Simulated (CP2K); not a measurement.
# SiHCl2F (SMILES F[SiH](Cl)Cl): PM6

What is the energy change on altering one bond length of SiHCl2F at PM6? 

The results are computed with CP2K 2026.2.

2 further runs of the same task are left out: 1 that didn't finish, 1 set aside as unsound or not needed.

### 1 The molecule

SiHCl2F has 5 atoms, charge 0, and is taken as a singlet. As SMILES, `F[SiH](Cl)Cl`. The shape is that of a PBE0-D4/def2-TZVP optimisation.

Bond lengths: F1–Si2 1.581 Å, Si2–Cl3 2.024 Å, Si2–Cl4 2.024 Å, Si2–H5 1.467 Å. Angles: F1–Si2–Cl3 108.4°, F1–Si2–Cl4 108.4°, Cl3–Si2–Cl4 110.2°, F1–Si2–H5 109.1°, Cl3–Si2–H5 110.4°, Cl4–Si2–H5 110.4°.

### 2 The energy at PM6

File calc.inp:

```
&GLOBAL
  PROJECT calc
  RUN_TYPE ENERGY
  PRINT_LEVEL MEDIUM
&END GLOBAL

&FORCE_EVAL
  METHOD QS
  &DFT
    &QS
      METHOD PM6
      EPS_DEFAULT 1.0E-10
      &SE
        &COULOMB
          CUTOFF [angstrom] 50
          RC_RANGE [angstrom] 0
        &END COULOMB
        &EXCHANGE
          CUTOFF [angstrom] 50
          RC_RANGE [angstrom] 0
        &END EXCHANGE
      &END SE
    &END QS
    &POISSON
      PERIODIC NONE
      POISSON_SOLVER ANALYTIC
    &END POISSON
    # self-consistent field
    &SCF
      SCF_GUESS ATOMIC
      EPS_SCF 1.0E-07
      MAX_SCF 80
      ADDED_MOS 4
      &DIAGONALIZATION
        ALGORITHM STANDARD
      &END DIAGONALIZATION
      &MIXING
        METHOD DIRECT_P_MIXING
        ALPHA 0.4
      &END MIXING
    &END SCF
    # extra output
    &PRINT
      &MOMENTS
        PERIODIC F
        REFERENCE COM
        MAX_MOMENT 1
      &END MOMENTS
      &MO ON
        ENERGIES T
        OCCUPATION_NUMBERS T
        NDIGITS 6
        &EACH
          QS_SCF 0
        &END EACH
        ADD_LAST NUMERIC
      &END MO
      &HIRSHFELD OFF
      &END HIRSHFELD
    &END PRINT
  &END DFT
  # structure
  &SUBSYS
    # box in angstrom
    &CELL
      ABC 14.6 15 14.7
      PERIODIC NONE
    &END CELL
    &COORD
      F      0.035500    -0.682700     1.466900
      Si     0.115700    -0.048400     0.020800
      Cl    -0.511900     1.872300     0.131500
      Cl    -1.092800    -1.108700    -1.208300
      H      1.503300    -0.106100    -0.452400
    &END COORD
    &TOPOLOGY
      &CENTER_COORDINATES
      &END CENTER_COORDINATES
    &END TOPOLOGY
  &END SUBSYS
&END FORCE_EVAL
```

Started as:

```sh
$ OMP_NUM_THREADS=1 cp2k.psmp calc.inp > calc.out
```

Output:

```text
CP2K| version string:                                       CP2K version 2026.2
[...]
 GLOBAL| Method name                                                        CP2K
[...]
 GLOBAL| Run type                                                         ENERGY
[...]
                             - Atoms:                                          5
[...]
                             - Spherical basis functions:                     32
[...]
 Number of electrons:                                                         26
[...]
     1 P_Mix/Diag. 0.40E+00    0.0     0.75567506       -36.5275925374 -3.65E+01
[...]
    17 DIIS/Diag.  0.84E-07    0.0     0.00000010       -39.3752310594 -6.04E-13
  *** SCF run converged in    17 steps ***
  Core-core repulsion energy [eV]:                           1228.98617406905350
  Core Hamiltonian energy [eV]:                             -1746.72295700469908
  Two-electron integral energy [eV]:                        -1107.43548772295571
  Electronic energy [eV]:                                   -2300.44070086617694
  Total energy [eV]:                                        -1071.45452679712366
  Atomic reference energy [eV]:                              1063.94455119495933
  Heat of formation [kcal/mol]:                              -173.18416531145419
[...]
 SE_DIPOLE| Moment [Debye]         -0.81958428      -0.14698514       0.68183908
 SE_DIPOLE| Derivative [a.u.]       0.00000000       0.00000000       0.00000000
 ENERGY| Total FORCE_EVAL ( QS ) energy [hartree]            -39.375231059370321
[...]
```

Wall time 1.1 s (1 thread of Intel Xeon at 2.70GHz, shared host); peak memory 0.19 GiB.

### 3 The distorted shape

File molecule.inp:

```
&force_eval
  method QS
  &dft
    charge 0
    multiplicity 1
    &qs
      method PM6
      eps_default 1.0E-10
      &se
        &coulomb
          cutoff [angstrom] 50
          rc_range [angstrom] 0
        &end coulomb
        &exchange
          cutoff [angstrom] 50
          rc_range [angstrom] 0
        &end exchange
      &end se
    &end qs
    &poisson
      periodic NONE
      poisson_solver ANALYTIC
    &end poisson
    &scf
      scf_guess ATOMIC
      eps_scf 1.0E-07
      max_scf 80
      added_mos 4
      &diagonalization
        algorithm STANDARD
      &end diagonalization
      &mixing
        method DIRECT_P_MIXING
        alpha 0.4
      &end mixing
    &end scf
    &print
      &moments
        periodic F
        reference COM
        max_moment 1
      &end moments
      &mo ON
        energies T
        occupation_numbers T
        ndigits 6
        &each
          qs_scf 0
        &end each
        add_last NUMERIC
      &end mo
      &hirshfeld OFF
      &end hirshfeld
    &end print
  &end dft
  &subsys
    &cell
      abc [angstrom] 15 15 14.7
      periodic NONE
    &end cell
    &coord
      F     -0.380816    -0.665389     1.608872
      Si    -0.300616    -0.031089     0.162772
      Cl    -0.928216     1.889611     0.273472
      Cl    -1.509116    -1.091389    -1.066328
      H      1.503300    -0.106100    -0.452400
    &end coord
    &topology
      &center_coordinates
      &end center_coordinates
    &end topology
  &end subsys
&end force_eval

&global
  project molecule
  run_type ENERGY
  print_level MEDIUM
&end global
```

Started as:

```sh
$ OMP_NUM_THREADS=1 cp2k.psmp -i molecule.inp -o molecule.out
```

Output:

```text
CP2K| version string:                                       CP2K version 2026.2
[...]
 GLOBAL| Method name                                                        CP2K
[...]
 GLOBAL| Run type                                                         ENERGY
[...]
                             - Atoms:                                          5
[...]
                             - Spherical basis functions:                     32
[...]
 Number of electrons:                                                         26
[...]
     1 P_Mix/Diag. 0.40E+00    0.0     0.75758703       -36.6041360429 -3.66E+01
[...]
    18 DIIS/Diag.  0.32E-07    0.0     0.00000008       -39.3245844217 -1.17E-12
  *** SCF run converged in    18 steps ***
  Core-core repulsion energy [eV]:                           1214.02122952401942
  Core Hamiltonian energy [eV]:                             -1743.69941020976353
  Two-electron integral energy [eV]:                        -1080.79636202792290
  Electronic energy [eV]:                                   -2284.09759122372498
  Total energy [eV]:                                        -1070.07636169970556
  Atomic reference energy [eV]:                              1063.94455119495933
  Heat of formation [kcal/mol]:                              -141.40292064416701
[...]
 SE_DIPOLE| Moment [Debye]         -0.95850406      -0.17367283       0.80145708
 SE_DIPOLE| Derivative [a.u.]       0.00000000       0.00000000       0.00000000
 ENERGY| Total FORCE_EVAL ( QS ) energy [hartree]            -39.324584421746778
[...]
```

Wall time 1.2 s (1 thread of Intel Xeon at 2.70GHz, shared host); peak memory 0.19 GiB.

### 4 Summary of results

At PM6:

```
                                                          quantity            value
                                         first shape: total energy     -39.37523 Eh
                                        first shape: dipole moment           1.08 D
                                          first shape: HOMO energy        -11.68 eV
                                          first shape: LUMO energy         -0.42 eV
                                        first shape: HOMO–LUMO gap         11.26 eV
                                    first shape: heat of formation  -173.2 kcal/mol
                                     distorted shape: total energy     -39.32458 Eh
                                    distorted shape: dipole moment           1.26 D
                                      distorted shape: HOMO energy        -10.60 eV
                                      distorted shape: LUMO energy         -0.84 eV
                                    distorted shape: HOMO–LUMO gap          9.76 eV
                                distorted shape: heat of formation  -141.4 kcal/mol
energy change with the Si2–H5 bond stretched from 1.467 to 1.907 Å         1.378 eV
```

With the Si2–H5 bond stretched from 1.467 to 1.907 Å the energy rises by 1.38 eV (32 kcal/mol). The first shape isn't relaxed at this level, so the change isn't measured from a minimum.
